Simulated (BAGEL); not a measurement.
# AsF3 (arsenic trifluoride): RI-MP2/cc-pVDZ (density fitting with cc-pvqz-jkfit)

What is the energy change on altering one bond length of AsF3 (arsenic trifluoride) at RI-MP2/cc-pVDZ (density fitting with cc-pvqz-jkfit)? 

Program for the calculation: BAGEL 1.2.2.

4 further runs of the same task are left out: 3 that didn't finish, 1 set aside as unsound or not needed.

**1. The system as given**

AsF3 has 4 atoms, charge 0, and is taken as a singlet. As SMILES, `F[As](F)F`. Geometry: relaxed at PBE0-D4/def2-TZVP.

Bond lengths: F1–As2 1.715 Å, As2–F3 1.715 Å, As2–F4 1.715 Å. Angles: F1–As2–F3 95.9°, F1–As2–F4 95.9°, F3–As2–F4 95.9°.

**2. A single-point energy at RI-MP2/cc-pVDZ (density fitting with cc-pvqz-jkfit)**

Contents of calc.json:

```json
{ "bagel" : [

{
  "title" : "molecule",
  "basis" : "cc-pvdz.json",
  "df_basis" : "cc-pvqz-jkfit",
  "angstrom" : true,
  "geometry" : [
    { "atom" : "F", "xyz" : [   -0.445870,    0.395590,    1.362650 ] },
    { "atom" : "As", "xyz" : [   -0.461950,   -0.457240,   -0.125630 ] },
    { "atom" : "F", "xyz" : [    1.203970,   -0.865930,   -0.112740 ] },
    { "atom" : "F", "xyz" : [   -0.296160,    0.927580,   -1.124280 ] }
  ]
},
{ "title" : "hf" },
{ "title" : "mp2", "ncore" : 12 }

]}
```

The basis set cc-pVDZ is read from a file made from the Basis Set Exchange's data (not shown).

On the command line:

```sh
$ BAGEL_NUM_THREADS=1 BAGEL calc.json > calc.out
```

Output:

```text
* using 1 threads per process

  ===============================================================
  ===============================================================

  *** Geometry ***

  { "atom" : "F", "xyz" : [     -0.842572,      0.747557,      2.575035 ] },
  { "atom" : "As", "xyz" : [     -0.872959,     -0.864058,     -0.237406 ] },
  { "atom" : "F", "xyz" : [      2.275174,     -1.636371,     -0.213048 ] },
  { "atom" : "F", "xyz" : [     -0.559661,      1.752872,     -2.124581 ] },

  Number of auxiliary basis functions:      536

  Since a DF basis is specified, we compute 2- and 3-index integrals:
    o Being stored without compression. Storage requirement is 0.020 GB

  Number of basis functions:       69
  Number of electrons      :       60

    * METHOD: MOLECULE                             0.23

  *** RHF ***

  === Nuclear Repulsion ===
   325.3400097067

      * DIIS with orbital gradients will be used.

  === RHF iteration (cc-pvdz.json) ===
      0      -2532.22605564          0.02239484           0.08
      1      -2532.40581166          0.01628211           0.08
      2      -2532.55287329          0.00087696           0.08
      3      -2532.55412150          0.00030040           0.08
      4      -2532.55427749          0.00007902           0.08
      5      -2532.55428920          0.00001255           0.08
      6      -2532.55428938          0.00000299           0.09
      7      -2532.55428939          0.00000046           0.09
      8      -2532.55428939          0.00000018           0.09
      9      -2532.55428939          0.00000005           0.09
     10      -2532.55428939          0.00000002           0.09
     11      -2532.55428939          0.00000001           0.09
    * SCF iteration converged.

    * Permanent dipole moment:
           (    0.832649,     0.824198,     0.226476) a.u.

    * METHOD: HF                                   1.19

  *** RHF ***

  === Nuclear Repulsion ===
   325.3400097067

      * DIIS with orbital gradients will be used.

  === RHF iteration (cc-pvdz.json) ===
      0      -2532.55428939          0.00000000           0.09
    * SCF iteration converged.

    * Permanent dipole moment:
           (    0.832648,     0.824198,     0.226476) a.u.

  === DF-MP2 calculation ===

    * freezing 12 orbitals
    * 3-index integral transformation done
    * assembly done

      MP2 correlation energy:   -0.6848386603      0.05

      MP2 total energy:       -2533.2391280502

    * METHOD: MP2                                  0.23

  ===============================================================
```

Run time: 1.8 s. Hardware: 1 thread of Arm Neoverse V2, shared host; peak memory 0.11 GiB.

**3. The distorted shape at the same level**

Contents of input.json:

```json
{ "bagel": [

{
  "title": "molecule",
  "basis": "cc-pvdz.json",
  "df_basis": "cc-pvqz-jkfit",
  "angstrom": true,
  "geometry": [
    { "atom": "F", "xyz": [      -0.443458,       0.523517,       1.585896 ] },
    { "atom": "As", "xyz": [      -0.461950,      -0.457240,      -0.125630 ] },
    { "atom": "F", "xyz": [       1.203970,      -0.865930,      -0.112740 ] },
    { "atom": "F", "xyz": [      -0.296160,       0.927580,      -1.124280 ] }
  ]
},

{ "title": "hf" },

{ "title": "mp2", "ncore": 12 }

]}
```

The basis set cc-pVDZ is read from a file made from the Basis Set Exchange's data (not shown).

On the command line:

```sh
$ BAGEL_NUM_THREADS=1 BAGEL input.json > input.out
```

Output:

```text
* using 1 threads per process

  ===============================================================
  ===============================================================

  *** Geometry ***

  { "atom" : "F", "xyz" : [     -0.838014,      0.989304,      2.996909 ] },
  { "atom" : "As", "xyz" : [     -0.872959,     -0.864058,     -0.237406 ] },
  { "atom" : "F", "xyz" : [      2.275174,     -1.636371,     -0.213048 ] },
  { "atom" : "F", "xyz" : [     -0.559661,      1.752872,     -2.124581 ] },

  Number of auxiliary basis functions:      536

  Since a DF basis is specified, we compute 2- and 3-index integrals:
    o Being stored without compression. Storage requirement is 0.020 GB

  Number of basis functions:       69
  Number of electrons      :       60

    * METHOD: MOLECULE                             0.25

  *** RHF ***

  === Nuclear Repulsion ===
   310.9797114174

      * DIIS with orbital gradients will be used.

  === RHF iteration (cc-pvdz.json) ===
      0      -2532.14612667          0.02366314           0.09
      1      -2532.32123570          0.01915005           0.09
      2      -2532.52445454          0.00124049           0.09
      3      -2532.52632298          0.00063490           0.08
      4      -2532.52675449          0.00023410           0.08
      5      -2532.52684776          0.00005594           0.08
      6      -2532.52685321          0.00001013           0.08
      7      -2532.52685338          0.00000229           0.09
      8      -2532.52685339          0.00000088           0.08
      9      -2532.52685339          0.00000040           0.08
     10      -2532.52685339          0.00000012           0.08
     11      -2532.52685339          0.00000004           0.08
     12      -2532.52685339          0.00000002           0.09
     13      -2532.52685339          0.00000001           0.09
    * SCF iteration converged.

    * Permanent dipole moment:
           (    0.815695,     1.101828,     0.743877) a.u.

    * METHOD: HF                                   1.34

  *** RHF ***

  === Nuclear Repulsion ===
   310.9797114174

      * DIIS with orbital gradients will be used.

  === RHF iteration (cc-pvdz.json) ===
      0      -2532.52685339          0.00000000           0.09
    * SCF iteration converged.

    * Permanent dipole moment:
           (    0.815695,     1.101828,     0.743876) a.u.

  === DF-MP2 calculation ===

    * freezing 12 orbitals
    * 3-index integral transformation done
    * assembly done

      MP2 correlation energy:   -0.6929099330      0.04

      MP2 total energy:       -2533.2197633207

    * METHOD: MP2                                  0.23

  ===============================================================
```

Wall time 2 s (1 thread of Arm Neoverse V2, shared host); peak memory 0.11 GiB.

**4. Outcome**

At RI-MP2/cc-pVDZ (density fitting with cc-pvqz-jkfit), 12 core orbitals frozen:

```
                                                          quantity           value
                                         first shape: total energy  -2533.23913 Eh
         first shape: correlation energy (12 core orbitals frozen)      -684.8 mEh
                                     distorted shape: total energy  -2533.21976 Eh
     distorted shape: correlation energy (12 core orbitals frozen)      -692.9 mEh
energy change with the F1–As2 bond stretched from 1.715 to 1.973 Å        0.527 eV
```

**Reading.** With the F1–As2 bond stretched from 1.715 to 1.973 Å the energy rises by 0.53 eV (50.8 kJ/mol). The first shape isn't relaxed at this level, so the change isn't measured from a minimum.
